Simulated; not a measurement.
# Lu2NF3: a trial structure relaxed, part 2 of 2

Aim: relax a trial structure of Lu2NF3 and see where it ends.

DFT PBE, scalar-relativistic, plane waves, PAW.

### 4 Final relaxation

The end of the coarse run is made exact in the group found at a tolerance of 0.06 Å and reduced to its primitive cell.

input.yaml reads:

```yaml
crystal:
  lattice:
    - [1.9977945917, -6.768540655, 0.0]
    - [1.9977945917, 6.768540655, 0.0]
    - [0.0, 0.0, 3.2729615032]
  atoms:
    - { symbol: Lu, position: [0.6277723862, 0.3722276138, 0.5] }
    - { symbol: Lu, position: [0.3722276138, 0.6277723862, 0.5] }
    - { symbol: "N", position: [0.0, 0.0, 0.0] }
    - { symbol: F, position: [0.5, 0.5, 0.0] }
    - { symbol: F, position: [0.7970268314, 0.2029731686, 0.5] }
    - { symbol: F, position: [0.2029731686, 0.7970268314, 0.5] }
basis:
  ecutwfc: 420
kpoints:
  mp_grid: { grid: [10, 10, 12] }
hamiltonian:
  xc: pbe
scf:
  occupations: { method: gaussian, width: 0.1 }
output:
  forces: true
  stress: true
  eigenvalues: true
relax:
  adjacent_minimum: "off"
  f_tol: 0.01
  max_steps: 80
  cell: { stress_tol: 0.05 }
```

On the command line:

```bash
$ dft run input.yaml --threads 1 --pin off --max-ram 2560MiB --backend cpu --events-out ev --progress --plain --runs-dir out
```

Output:

```text
Warning: RAYON_NUM_THREADS=1 ignored (pool sized by the plan → 1); use --threads N
[... 10 set-up lines as earlier in the session ...]
Crystal: 6 atoms, lattice volume = 88.515 Å³
Basis set: ecut = 420 eV, 1723 PW (Γ), exchange–correlation on 96×96×48 points (8 copies of the dense FFT grid, shifted against one another)
Bands: 46, of which v1, the nominal top of the filled ones, is band 38 counted from 1 (37 counted from 0)
[... 1 set-up line as earlier in the session ...]
Space group: Cmmm (ITA 65), of the structure as read, at distance tolerance 4.5e-5 Å
k-points: 217 of 1200
[... 10 set-up lines as earlier in the session ...]
SCF iter   1: F=—  HF=-32275.497900 eV  |F-HF|=—  |Δ(HF+E_count)|=         —  Δρ=1.04e-2  dr2=1.18e-1  ethr=1.77e-3  ⟨swp⟩=5.6  Hψ=42522  notcnv=0  defer=1
preconditioner: auto → LDOS  [metal: Δε(μ)=0.007 eV  Ē_g=14.458 eV  σ=0.100 eV  W_gap=0.04  n_scr=26 (ndim 8)  ℏωp=33.5 eV  f_vac=0.044  D(μ)=2.49/eV (n_scr^D=18)  β→1.0]
SCF iter   2: F=—  HF=-32275.486401 eV  |F-HF|=—  |Δ(HF+E_count)|=   1.15e-2  Δρ=5.49e-3  dr2=2.26e-2  ethr=1.56e-4  ⟨swp⟩=2.7  Hψ=21577  notcnv=0  defer=463
SCF iter   3: F=—  HF=-32275.484246 eV  |F-HF|=—  |Δ(HF+E_count)|=   2.15e-3  Δρ=1.30e-3  dr2=1.11e-3  ethr=2.98e-5  ⟨swp⟩=2.0  Hψ=15249  notcnv=0  defer=463
SCF iter   4: F=—  HF=-32275.483864 eV  |F-HF|=—  |Δ(HF+E_count)|=   3.82e-4  Δρ=6.00e-4  dr2=2.34e-4  ethr=1.46e-6  ⟨swp⟩=3.0  Hψ=23314  notcnv=0  defer=356
SCF iter   5: F=—  HF=-32275.483704 eV  |F-HF|=—  |Δ(HF+E_count)|=   1.60e-4  Δρ=3.04e-4  dr2=7.56e-5  ethr=3.07e-7  ⟨swp⟩=3.5  Hψ=24048  notcnv=0  defer=260
SCF iter   6: F=—  HF=-32275.483736 eV  |F-HF|=—  |Δ(HF+E_count)|=   3.20e-5  Δρ=1.20e-4  dr2=1.11e-5  ethr=9.95e-8  ⟨swp⟩=2.0  Hψ=15983  notcnv=0  defer=260
SCF iter   7: F=—  HF=-32275.483744 eV  |F-HF|=—  |Δ(HF+E_count)|=   7.91e-6  Δρ=5.28e-5  dr2=1.88e-6  ethr=1.46e-8  ⟨swp⟩=2.2  Hψ=17360  notcnv=0  defer=260
SCF iter   8: F=—  HF=-32275.483745 eV  |F-HF|=—  |Δ(HF+E_count)|=   8.84e-7  Δρ=1.55e-5  dr2=2.00e-7  ethr=2.48e-9  ⟨swp⟩=2.1  Hψ=17853  notcnv=0  defer=260
SCF iter   9: F=-32275.483745 eV  HF=-32275.483745 eV  |F-HF|=1.17e-8  |Δ(HF+E_count)|=   6.41e-8  Δρ=8.06e-6  dr2=4.39e-8  ethr=1.32e-10  ⟨swp⟩=12.5  Hψ=63744  notcnv=0
SCF 1 converged in 9 iterations: F = -32275.483745 eV  dr2 = 4.39e-8
relax step   1: F+E_penalty+E_count = -32275.48374463 eV  Δ(F+E_penalty+E_count) = +0.000e0 eV  max|allowed force component| = 2.750e-1 eV/Å  Δτ_max = 0.0000 Å  P = +0.344 GPa  Ω = 88.515 Å³  (9 SCF iters, dr2 threshold 1.00e-7 eV, accepted)
Crystal: 6 atoms, lattice volume = 88.933 Å³
Basis set: ecut = 420 eV, 1727 PW (Γ), exchange–correlation on 96×96×48 points (8 copies of the dense FFT grid, shifted against one another)
Initial density: handed on by an earlier stage of this run
Initial wavefunctions: those handed on with the density
iter 1 solved again at ethr=8.46e-4 eV; its pass at ethr=3.10e-3 eV (dr2=6.43e-1 eV) is discarded
SCF iter   1: F=—  HF=-32275.569087 eV  |F-HF|=—  |Δ(HF+E_count)|=         —  Δρ=1.82e-2  dr2=6.45e-1  ethr=8.46e-4  ⟨swp⟩=2.0  Hψ=71099  notcnv=0
preconditioner: auto → LDOS  [metal: Δε(μ)=0.004 eV  Ē_g=14.437 eV  σ=0.100 eV  W_gap=0.02  n_scr=26 (ndim 8)  ℏωp=33.4 eV  f_vac=0.060  D(μ)=2.50/eV (n_scr^D=18)  β→1.0]
SCF iter   2: F=—  HF=-32275.537396 eV  |F-HF|=—  |Δ(HF+E_count)|=   3.17e-2  Δρ=1.51e-2  dr2=1.79e-1  ethr=8.46e-4  ⟨swp⟩=5.2  Hψ=24209  notcnv=0  defer=2
SCF iter   3: F=—  HF=-32275.492545 eV  |F-HF|=—  |Δ(HF+E_count)|=   4.49e-2  Δρ=3.82e-3  dr2=1.22e-2  ethr=2.36e-4  ⟨swp⟩=3.7  Hψ=23877  notcnv=0  defer=448
SCF iter   4: F=—  HF=-32275.492510 eV  |F-HF|=—  |Δ(HF+E_count)|=   3.48e-5  Δρ=1.10e-3  dr2=1.09e-3  ethr=1.60e-5  ⟨swp⟩=3.0  Hψ=22180  notcnv=0  defer=448
SCF iter   5: F=—  HF=-32275.492636 eV  |F-HF|=—  |Δ(HF+E_count)|=   1.27e-4  Δρ=6.06e-4  dr2=2.77e-4  ethr=1.43e-6  ⟨swp⟩=3.4  Hψ=25153  notcnv=0  defer=448
SCF iter   6: F=—  HF=-32275.492730 eV  |F-HF|=—  |Δ(HF+E_count)|=   9.36e-5  Δρ=3.63e-4  dr2=6.46e-5  ethr=3.65e-7  ⟨swp⟩=3.0  Hψ=23012  notcnv=0  defer=448
SCF iter   7: F=—  HF=-32275.492775 eV  |F-HF|=—  |Δ(HF+E_count)|=   4.47e-5  Δρ=1.32e-4  dr2=7.86e-6  ethr=8.49e-8  ⟨swp⟩=3.4  Hψ=25614  notcnv=0  defer=448
SCF iter   8: F=—  HF=-32275.492782 eV  |F-HF|=—  |Δ(HF+E_count)|=   7.24e-6  Δρ=6.03e-5  dr2=1.29e-6  ethr=1.03e-8  ⟨swp⟩=2.0  Hψ=16553  notcnv=0  defer=448
SCF iter   9: F=-32275.492784 eV  HF=-32275.492784 eV  |F-HF|=5.29e-8  |Δ(HF+E_count)|=   2.27e-6  Δρ=1.26e-5  dr2=6.32e-8  ethr=7.89e-10  ⟨swp⟩=16.3  Hψ=75735  notcnv=0
the search or the solves at the SCF's close seem to have found levels that the self-consistency loop had missed (the run counts 1). By its estimate they hold under 1e-12 electrons; where the run keeps them, the occupations were computed again with them
SCF 2 converged in 9 iterations: F = -32275.492784 eV  dr2 = 6.32e-8
relax step   2: F+E_penalty+E_count = -32275.49278435 eV  Δ(F+E_penalty+E_count) = -9.040e-3 eV  max|allowed force component| = 1.421e-1 eV/Å  Δτ_max = 0.0303 Å  P = -0.080 GPa  Ω = 88.933 Å³  energy of the carried Pulay correction = -1.385e-3 eV  (9 SCF iters, dr2 threshold 6.00e-7 eV, accepted)
Crystal: 6 atoms, lattice volume = 88.505 Å³
Basis set: ecut = 420 eV, 1719 PW (Γ), exchange–correlation on 96×96×48 points (8 copies of the dense FFT grid, shifted against one another)
iter 1 solved again at ethr=9.18e-5 eV; its pass at ethr=3.10e-3 eV (dr2=6.98e-2 eV) is discarded
SCF iter   1: F=—  HF=-32275.508381 eV  |F-HF|=—  |Δ(HF+E_count)|=         —  Δρ=5.98e-3  dr2=7.00e-2  ethr=9.18e-5  ⟨swp⟩=2.0  Hψ=60403  notcnv=0
preconditioner: auto → LDOS  [metal: Δε(μ)=0.014 eV  Ē_g=14.454 eV  σ=0.100 eV  W_gap=0.08  n_scr=26 (ndim 8)  ℏωp=33.5 eV  f_vac=0.050  D(μ)=2.76/eV (n_scr^D=18)  β→1.0]
SCF iter   2: F=—  HF=-32275.504457 eV  |F-HF|=—  |Δ(HF+E_count)|=   3.92e-3  Δρ=4.38e-3  dr2=1.42e-2  ethr=9.18e-5  ⟨swp⟩=3.3  Hψ=21201  notcnv=0  defer=1
SCF iter   3: F=—  HF=-32275.500907 eV  |F-HF|=—  |Δ(HF+E_count)|=   3.55e-3  Δρ=8.96e-4  dr2=9.90e-4  ethr=1.87e-5  ⟨swp⟩=3.0  Hψ=28903  notcnv=0  defer=2
SCF iter   4: F=—  HF=-32275.500929 eV  |F-HF|=—  |Δ(HF+E_count)|=   2.21e-5  Δρ=3.67e-4  dr2=1.59e-4  ethr=1.30e-6  ⟨swp⟩=2.1  Hψ=16681  notcnv=0  defer=2
SCF iter   5: F=—  HF=-32275.501118 eV  |F-HF|=—  |Δ(HF+E_count)|=   1.88e-4  Δρ=2.47e-4  dr2=4.84e-5  ethr=2.09e-7  ⟨swp⟩=3.4  Hψ=25108  notcnv=0  defer=2
SCF iter   6: F=—  HF=-32275.501090 eV  |F-HF|=—  |Δ(HF+E_count)|=   2.80e-5  Δρ=1.05e-4  dr2=4.82e-6  ethr=6.37e-8  ⟨swp⟩=3.1  Hψ=21922  notcnv=0  defer=2
SCF iter   7: F=—  HF=-32275.501097 eV  |F-HF|=—  |Δ(HF+E_count)|=   7.47e-6  Δρ=4.40e-5  dr2=9.14e-7  ethr=6.35e-9  ⟨swp⟩=2.5  Hψ=18358  notcnv=0  defer=2
SCF iter   8: F=-32275.501097 eV  HF=-32275.501097 eV  |F-HF|=7.94e-8  |Δ(HF+E_count)|=   3.28e-7  Δρ=1.40e-5  dr2=6.96e-8  ethr=7.89e-10  ⟨swp⟩=10.4  Hψ=65163  notcnv=0
SCF 3 converged in 8 iterations: F = -32275.501097 eV  dr2 = 6.96e-8
relax step   3: F+E_penalty+E_count = -32275.50109743 eV  Δ(F+E_penalty+E_count) = -8.313e-3 eV  max|allowed force component| = 8.541e-2 eV/Å  Δτ_max = 0.0092 Å  P = +0.148 GPa  Ω = 88.505 Å³  energy of the carried Pulay correction = +3.221e-5 eV  (8 SCF iters, dr2 threshold 6.00e-7 eV, accepted)
[... 11 lines left out ...]
relax step   4: F+E_penalty+E_count = -32275.50229143 eV  Δ(F+E_penalty+E_count) = -1.194e-3 eV  max|allowed force component| = 1.282e-2 eV/Å  Δτ_max = 0.0125 Å  P = -0.015 GPa  Ω = 88.683 Å³  energy of the carried Pulay correction = -5.558e-4 eV  (7 SCF iters, dr2 threshold 6.00e-7 eV, accepted)
[... 11 lines left out ...]
relax step   5: F+E_penalty+E_count = -32275.50243821 eV  Δ(F+E_penalty+E_count) = -1.468e-4 eV  max|allowed force component| = 7.667e-3 eV/Å  Δτ_max = 0.0023 Å  P = +0.023 GPa  Ω = 88.640 Å³  energy of the carried Pulay correction = -4.160e-4 eV  (7 SCF iters, dr2 threshold 1.03e-8 eV, accepted)
[... 10 lines left out ...]
relax step   6: F+E_penalty+E_count = -32275.50235909 eV  Δ(F+E_penalty+E_count) = +7.912e-5 eV  max|allowed force component| = 7.710e-4 eV/Å  Δτ_max = 0.0008 Å  P = -0.010 GPa  Ω = 88.669 Å³  energy of the carried Pulay correction = -5.091e-4 eV  (6 SCF iters, dr2 threshold 8.73e-9 eV, accepted)
[... 10 lines left out ...]
relax step   7: F+E_penalty+E_count = -32275.50365655 eV  Δ(F+E_penalty+E_count) = -1.297e-3 eV  max|allowed force component| = 1.087e-3 eV/Å  Δτ_max = 0.0000 Å  P = +0.016 GPa  Ω = 88.669 Å³  stress off target by 1.03e-1 GPa  SCF on the basis re-selected at this cell (its energy is not comparable with the rows above)  (7 SCF iters)
[... 12 lines left out ...]
relax step   8: F+E_penalty+E_count = -32275.50362778 eV  Δ(F+E_penalty+E_count) = +2.877e-5 eV  max|allowed force component| = 1.984e-4 eV/Å  Δτ_max = 0.0001 Å  P = +0.000 GPa  Ω = 88.696 Å³  energy of the carried Pulay correction = -8.151e-5 eV  (7 SCF iters, dr2 threshold 2.66e-8 eV, accepted)
iter 1 solved again at ethr=3.53e-7 eV; its pass at ethr=3.10e-3 eV (dr2=2.68e-4 eV) is discarded
SCF iter   1: F=—  HF=-32275.503548 eV  |F-HF|=—  |Δ(HF+E_count)|=         —  Δρ=2.26e-5  dr2=6.43e-8  ethr=3.53e-7  ⟨swp⟩=4.2  Hψ=80037  notcnv=0
eigensolver tolerance schedule: the retry pair's looser diagonalisation over-reported the residual by 4171.02 of it (diagonalisation noise at 0.90 of the residual, at the tolerance the schedule requests for it); recorded, not acted on — ethr = c·dr2/N_el stays at c = 1.0e-1
preconditioner: auto → LDOS  [metal: Δε(μ)=0.008 eV  Ē_g=14.443 eV  σ=0.100 eV  W_gap=0.05  n_scr=26 (ndim 8)  ℏωp=33.5 eV  f_vac=0.052  D(μ)=2.75/eV (n_scr^D=18)  β→1.0]
SCF iter   2: F=—  HF=-32275.503719 eV  |F-HF|=—  |Δ(HF+E_count)|=   1.71e-4  Δρ=1.49e-5  dr2=1.08e-7  ethr=8.45e-11  ⟨swp⟩=4.2  Hψ=33994  notcnv=0
SCF iter   3: F=—  HF=-32275.503719 eV  |F-HF|=—  |Δ(HF+E_count)|=   2.50e-9  Δρ=6.98e-6  dr2=1.62e-8  ethr=8.45e-11  ⟨swp⟩=2.6  Hψ=20137  notcnv=0
SCF iter   4: F=—  HF=-32275.503718 eV  |F-HF|=—  |Δ(HF+E_count)|=   1.14e-8  Δρ=5.05e-6  dr2=7.98e-9  ethr=2.13e-11  ⟨swp⟩=2.5  Hψ=20648  notcnv=0
SCF iter   5: F=—  HF=-32275.503719 eV  |F-HF|=—  |Δ(HF+E_count)|=   1.93e-8  Δρ=1.77e-6  dr2=1.95e-9  ethr=1.05e-11  ⟨swp⟩=2.0  Hψ=18151  notcnv=0
SCF iter   6: F=—  HF=-32275.503719 eV  |F-HF|=—  |Δ(HF+E_count)|=   1.36e-9  Δρ=9.70e-7  dr2=3.50e-10  ethr=2.56e-12  ⟨swp⟩=2.7  Hψ=19884  notcnv=0
SCF iter   7: F=-32275.503719 eV  HF=-32275.503719 eV  |F-HF|=3.27e-11  |Δ(HF+E_count)|=  1.71e-10  Δρ=2.46e-7  dr2=2.08e-11  ethr=1.00e-12  ⟨swp⟩=6.5  Hψ=60259  notcnv=0
SCF 9 converged in 7 iterations: F = -32275.503719 eV  dr2 = 2.08e-11
relax step   9: F+E_penalty+E_count = -32275.50371852 eV  Δ(F+E_penalty+E_count) = -9.073e-5 eV  max|allowed force component| = 1.487e-4 eV/Å  Δτ_max = 0.0000 Å  P = +0.001 GPa  Ω = 88.696 Å³  stress off target by 1.30e-2 GPa  SCF on the basis re-selected at this cell (its energy is not comparable with the rows above)  (7 SCF iters)
basis re-selected at this cell: Δ(F+E_penalty+E_count) = -9.073e-5 eV, ΔP = +0.001 GPa vs the last step (what re-selecting the basis moved, of the pressure what is left beyond the Pulay correction that the steps carried, after the strain that the cell walked since its last selection, with what the two solves' SCF thresholds leave and, on support functions, any second-order correction that the steps lacked; it is no measure of the basis error at this ecutwfc). This SCF's stress stands 1.30e-2 GPa from its target on what of the cell is left free (relax.cell.stress_tol is 5.00e-2 GPa) and its largest allowed force component is 1.49e-4 eV/Å (relax.f_tol is 1.00e-2 eV/Å): within both
SCF converged after 7 iterations
Free energy (F): -32275.503719 eV
Harris-Foulkes:  -32275.503719 eV  (|F-HF|=3.27e-11)
Internal energy: -32275.489977 eV  (E = F + TS)
E sigma→0 (E₀):  -32275.496848 eV
Entropy (-TS):   -0.013742 eV (-2.290 meV/atom)
Fermi energy:    12.310301 eV
--- Per-component energies (eV) ---
  E_band       = -145.406908
  E_kinetic    = 1575.364366
  E_local      = -15860.418892  (includes V_loc(G=0)·N_el)
  E_nonlocal   = 1421.329948
  E_hartree    = 6560.187210
  E_xc         = -732.957574
  E_vxc        = -895.966812  (∫ρ·V_xc dr)
  E_paw        = -15474.286133  (= ΣΔE_a)
  E_vpaw       = 493.903476  (= ΣTr[D̂ρ^β])
  E_aug_tail   = 0.006370  (compensation charges beyond the density's cutoff)
  E_ewald      = -9764.715271
  E_smearing   = -0.013742  (= −TS)
  E_closure    = 0.000000  (closes the sum)
  Σ components = -32275.503719   (vs F -32275.503719, Δ=0.00e0)
--- Forces (eV/Å), atoms counted from 1 ---
  atom   1  Lu    -0.00000000     0.00011454    -0.00000000
  atom   2  Lu     0.00000000    -0.00011454     0.00000000
  atom   3  N      0.00000000     0.00000000     0.00000000
  atom   4  F      0.00000000     0.00000000    -0.00000000
  atom   5  F      0.00000000     0.00014867     0.00000000
  atom   6  F     -0.00000000    -0.00014867    -0.00000000
  max |Σ_I F_I| component: 8.94e-19 eV/Å
--- Stress (GPa, compression-positive) ---
        0.003081      -0.000000       0.000000
       -0.000000      -0.013011      -0.000000
        0.000000      -0.000000       0.011823
  P = ⅓ Tr σ = 0.0006 GPa (0.006 kbar)
--- Band table (eV; the first three rows and the last of 217) ---
  k-point 0: bands = ["-45.3626", "-45.3514", "-17.0210", "-16.0514", "-16.0208", "-16.0036", "-15.8183", "-15.7813", "-14.4101", "-13.4924", "-13.2955", "0.0850", "3.0645", "3.1946", "3.3775", "3.6920", "3.7060", "4.5899", "4.9479", "5.4992", "5.5734", "5.9548", "5.9888", "5.9990", "5.9993", "6.0066", "6.0260", "6.0388", "6.0488", "6.0498", "6.0604", "6.0737", "6.1301", "6.1805", "6.2078", "10.1136", "10.5657", "12.5305", "12.7151", "13.3154", "13.5595", "16.1226", "16.2869", "16.2995", "16.3611", "16.3861"]
  k-point 1: bands = ["-45.3612", "-45.3501", "-17.0062", "-16.0479", "-16.0181", "-16.0008", "-15.8774", "-15.8110", "-14.3741", "-13.4893", "-13.3067", "0.1102", "3.0727", "3.2356", "3.3846", "3.5809", "3.7812", "4.5892", "4.8751", "5.4991", "5.5429", "5.9585", "5.9915", "5.9983", "5.9989", "6.0090", "6.0190", "6.0400", "6.0425", "6.0498", "6.0615", "6.0742", "6.1332", "6.1647", "6.2032", "10.3613", "10.6197", "12.1844", "12.8064", "13.5680", "13.6632", "15.8866", "15.9653", "16.1998", "16.2754", "16.4626"]
  k-point 2: bands = ["-45.3577", "-45.3467", "-16.9644", "-16.0386", "-16.0273", "-16.0108", "-15.9932", "-15.8909", "-14.2849", "-13.4809", "-13.3410", "0.1809", "3.0950", "3.3412", "3.4037", "3.4378", "3.8320", "4.5867", "4.6848", "5.4579", "5.4984", "5.9679", "5.9942", "5.9998", "6.0000", "6.0045", "6.0144", "6.0291", "6.0389", "6.0529", "6.0639", "6.0663", "6.1324", "6.1422", "6.1934", "10.7716", "11.0374", "11.6364", "13.0864", "13.5861", "14.2595", "15.0967", "15.4633", "16.1220", "16.1961", "16.4519"]
  k-point 216: bands = ["-45.3396", "-45.3358", "-16.5977", "-16.5716", "-16.2210", "-16.1842", "-15.9953", "-15.9471", "-13.9245", "-13.5336", "-13.4468", "0.5057", "3.0325", "3.1797", "3.4805", "3.5992", "3.7816", "4.0257", "4.7181", "5.1418", "5.5048", "5.9503", "5.9885", "5.9909", "6.0087", "6.0118", "6.0131", "6.0181", "6.0201", "6.0310", "6.0621", "6.0648", "6.1082", "6.1224", "6.1847", "10.2951", "11.4913", "13.1558", "13.6427", "14.0028", "14.2846", "14.6579", "15.4673", "15.5639", "15.8537", "17.0539"]
--- Relaxed structure (7 steps of the walk, 7 accepted, 2 SCFs on fresh bases) ---
  F+E_penalty+E_count = -32275.50371852 eV   max|allowed force component| = 1.487e-4 eV/Å   (the final SCF, on the basis selected at the relaxed cell)
  cell:  # Å, volume = 88.6963 Å³
    - [2.0253267434114393, -6.6594470889921595, 0.0]
    - [2.0253267434114393, 6.6594470889921595, 0.0]
    - [0.0, 0.0, 3.2880807867088993]
  atoms:
    - { symbol: Lu, position: [0.6265627484067137, 0.3734372515932862, 0.5] }
    - { symbol: Lu, position: [0.3734372515932862, 0.6265627484067137, 0.5] }
    - { symbol: N, position: [-1.3348546702414495e-21, 1.3348546702414495e-21, 0.0] }
    - { symbol: F, position: [0.49999999999999994, 0.49999999999999994, 0.0] }
    - { symbol: F, position: [0.7964614573305838, 0.20353854266941607, 0.5] }
    - { symbol: F, position: [0.20353854266941607, 0.7964614573305838, 0.5] }
```

Run time: 12 min. Hardware: 1 thread of Arm Neoverse V2, shared host; peak memory 0.84 GiB.

The steps of the relaxation:

```
step  energy from step 1 (eV/cell)  largest force component (eV/Å)  pressure (GPa)  volume (Å³)
   1                        0.0000                          0.2750            0.34        88.52
   2                       -0.0090                          0.1421           -0.08        88.93
   3                       -0.0174                          0.0854            0.15        88.51
   4                       -0.0185                          0.0128           -0.01        88.68
   5                       -0.0187                          0.0077            0.02        88.64
   6                       -0.0186                          0.0008           -0.01        88.67
   7                       -0.0199                          0.0011            0.02        88.67
   8                       -0.0199                          0.0002            0.00        88.70
   9                       -0.0200                          0.0001            0.00        88.70
```

Step 1 is the start. Steps 7, 9 each repeat the geometry before them on a plane-wave basis chosen anew, so the energy can jump there without any move.

Lengths and angles in the start's conventional setting:

|  | before | after | change |
| --- | --- | --- | --- |
| a (Å) | 3.996 | 4.051 | +1.4 % |
| b (Å) | 13.537 | 13.319 | -1.6 % |
| c (Å) | 3.273 | 3.288 | +0.5 % |
| volume (Å³/atom) | 14.75 | 14.78 | +0.2 % |
| shortest distance (Å) | 1.998 | 2.025 | +1.4 % |
| space group (0.01 Å) | Cmmm | Cmmm | same |

Forces and stress were held to the start's 8 operations: a distortion of lower symmetry was not tested.

### 5 Changing settings: ecutwfc 250 eV

input.yaml reads:

```yaml
crystal:
  lattice:
    - [2.0253267434, -6.659447089, 0.0]
    - [2.0253267434, 6.659447089, 0.0]
    - [0.0, 0.0, 3.2880807867]
  atoms:
    - { symbol: Lu, position: [0.6265627484, 0.3734372516, 0.5] }
    - { symbol: Lu, position: [0.3734372516, 0.6265627484, 0.5] }
    - { symbol: "N", position: [0.0, 0.0, 0.0] }
    - { symbol: F, position: [0.5, 0.5, 0.0] }
    - { symbol: F, position: [0.7964614573, 0.2035385427, 0.5] }
    - { symbol: F, position: [0.2035385427, 0.7964614573, 0.5] }
basis:
  ecutwfc: "250 eV"
kpoints:
  mp_grid: { grid: [10, 10, 12] }
hamiltonian:
  xc: pbe
scf:
  occupations: { method: gaussian, width: 0.1 }
output:
  forces: true
  eigenvalues: true
  stress: true
```

On the command line:

```bash
$ dft run input.yaml --threads 1 --pin off --max-ram 2560MiB --backend cpu --events-out ev --progress --plain --runs-dir out
```

Output, shortened:

```text
Warning: basis.ecutwfc = 250 eV is below the records' recommended 420 eV, and the density's cutoff is lower with it unless basis.ecutrho_ratio is high enough to keep the records' density cutoff: compare with a run at a higher cutoff
Warning: RAYON_NUM_THREADS=1 ignored (pool sized by the plan → 1); use --threads N
[...]
[... 3 set-up lines as earlier in the session ...]
[...]
--- Forces (eV/Å), atoms counted from 1 ---
  atom   1  Lu     0.00000000    -0.16800527     0.00000000
  atom   2  Lu     0.00000000     0.16800527     0.00000000
  atom   3  N      0.00000000     0.00000000     0.00000000
  atom   4  F     -0.00000000     0.00000000     0.00000000
  atom   5  F      0.00000000     0.00989791     0.00000000
  atom   6  F      0.00000000    -0.00989791     0.00000000
[...]
--- Stress (GPa, compression-positive) ---
       -1.211815       0.000000       0.000000
        0.000000      -0.906904       0.000000
        0.000000       0.000000       1.618892
  P = ⅓ Tr σ = -0.1666 GPa (-1.666 kbar)
--- Band table (eV; the first three rows and the last of 217) ---
[...]
```

Run time: 28 s. Hardware: 1 thread of Arm Neoverse V2, shared host; peak memory 0.55 GiB.

| run | ending | energy change | pressure (GPa) | gap (eV) | force (eV/Å) | cycles | time |
| --- | --- | --- | --- | --- | --- | --- | --- |
| step 4 | converged | 0 | 0.0 | 0.00 | 0.00 | - | 12 min |
| variant | converged | +1.87 eV/atom | -0.2 | 0.00 | 0.17 | 10 | 28 s |

Changing the cutoff moves the energy by +1.87 eV/atom, and the largest force goes from 0.00 to 0.17 eV/Å. The lower cutoff gives the higher energy: the smaller basis describes the state less well. The log warns that the cutoff is under what these potentials recommend, so the shift is basis error. The variant is not converged in its settings.

### 6 What came out

The summary covers parts 1 to 2. Changes of volume or cell count from the first structure of part 1.

```
                                                              quantity                                                                       value
                                symmetry at the end (tolerance 0.05 Å)                                                   space group Cmmm (No. 65)
                                                     conventional cell  a = 4.051 Å, b = 13.319 Å, c = 3.288 Å, α = 90.00°, β = 90.00°, γ = 90.00°
                                                                volume                                                               14.78 Å³/atom
energy over the elements (uncorrected; H, N, O, F and Cl as molecules)                                                               -1.64 eV/atom
                                                       gap on the mesh                                                                none (metal)
```

**Reading.** The space group Cmmm (No. 65) is kept, and the volume per atom grows by 2.7 % from the first guess. A negative formation energy is needed for stability but isn't enough; other structures and compounds were not set against it here. No finished test with a distortion of lower symmetry is shown, so the end may be a saddle point. The runs treat Lu without spin-orbit coupling.
